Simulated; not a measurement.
**SiGeTe2S2: from a guess to a relaxed structure**

The task: take a trial cell of SiGeTe2S2 to zero force and stress.

Computed with an electronic-structure code (DFT PBE, scalar-relativistic, plane waves, PAW, unless a step's input says otherwise).

## (1) The starting structure

Symmetry: P4/mmm, No. 123, tetragonal system. The conventional cell has a = 4.252 Å, b = 4.252 Å, c = 8.997 Å, α = 90.00°, β = 90.00°, γ = 90.00°. Si (site symmetry 4/mmm) has 4 Te at 2.13 Å as nearest neighbours. Ge (site symmetry 4/mmm) has 8 S at 3.77 Å and 4 Ge at 4.25 Å as nearest neighbours. Te (site symmetry mmm) is surrounded by 2 Si at 2.13 Å. Around S (site symmetry 4mm) lie 4 Te at 3.08 Å and 4 Si at 3.74 Å and 4 Ge at 3.77 Å.

Coordinates:

```
CELL_PARAMETERS angstrom
4.25207 0.00000 0.00000
0.00000 4.25207 0.00000
0.00000 0.00000 8.99664
ATOMIC_POSITIONS crystal
Si 0.50000 0.50000 0.00000
Ge 0.50000 0.50000 0.50000
Te 0.00000 0.50000 0.00000
Te 0.50000 0.00000 0.00000
S 0.00000 0.00000 0.24756
S 0.00000 0.00000 0.75244
```

Recipe of the guess: species swapped into a database cell of BaTi2Bi2O (P4/mmm, No. 123), with Ge on the Ba sites, Te on the Ti sites, S on the Bi sites and Si on the O sites. Lengths come from tabulated atomic sizes and are only a guess.

## (2) A first look at the guess

Input file input.yaml:

```yaml
crystal:
  lattice:
    - [4.25207469, 0.0, 0.0]
    - [0.0, 4.25207469, 0.0]
    - [0.0, 0.0, 8.99663972]
  atoms:
    - { symbol: Si, position: [0.5, 0.5, 0.0] }
    - { symbol: Ge, position: [0.5, 0.5, 0.5] }
    - { symbol: Te, position: [0.0, 0.5, 0.0] }
    - { symbol: Te, position: [0.5, 0.0, 0.0] }
    - { symbol: S, position: [0.0, 0.0, 0.247564] }
    - { symbol: S, position: [0.0, 0.0, 0.752436] }
basis:
  ecutwfc: 420
kpoints:
  mp_grid: { grid: [4, 4, 2] }
hamiltonian:
  xc: pbe
scf:
  occupations: { method: gaussian, width: 0.1 }
  lower_state_search: "off"
output:
  forces: true
  stress: true
  eigenvalues: true
```

Launch:

```
$ dft run input.yaml --threads 1 --pin off --max-ram 2560MiB --backend cpu --events-out ev --progress --plain --runs-dir out
```

Output, shortened:

```text
[...]
SCF converged after 8 iterations
Free energy (F): -20681.820098 eV
[...]
E sigma→0 (E₀):  -20681.810616 eV
Entropy (-TS):   -0.018963 eV (-3.160 meV/atom)
Fermi energy:    6.654400 eV
[...]
--- Forces (eV/Å), atoms counted from 1 ---
  atom   1  Si     0.00000000     0.00000000     0.00000000
  atom   2  Ge     0.00000000    -0.00000000    -0.00000000
  atom   3  Te     0.00000000    -0.00000000     0.00000000
  atom   4  Te     0.00000000    -0.00000000    -0.00000000
  atom   5  S      0.00000000     0.00000000     0.78515296
  atom   6  S     -0.00000000     0.00000000    -0.78515296
[...]
--- Stress (GPa, compression-positive) ---
       36.128242      -0.000000       0.000000
       -0.000000      36.128242       0.000000
        0.000000       0.000000      -6.036734
  P = ⅓ Tr σ = 22.0733 GPa (220.733 kbar)
--- Band table (eV; the first three rows and the last of 12) ---
[...]
```

It took 5.3 s on 1 thread of Arm Neoverse V1, shared host; peak memory 0.42 GiB.

From the probe: pressure 22.1 GPa, largest force 0.79 eV/Å, gap on this mesh none (metal). A cheap, loose relaxation comes first.

[end of part 1 of 3]
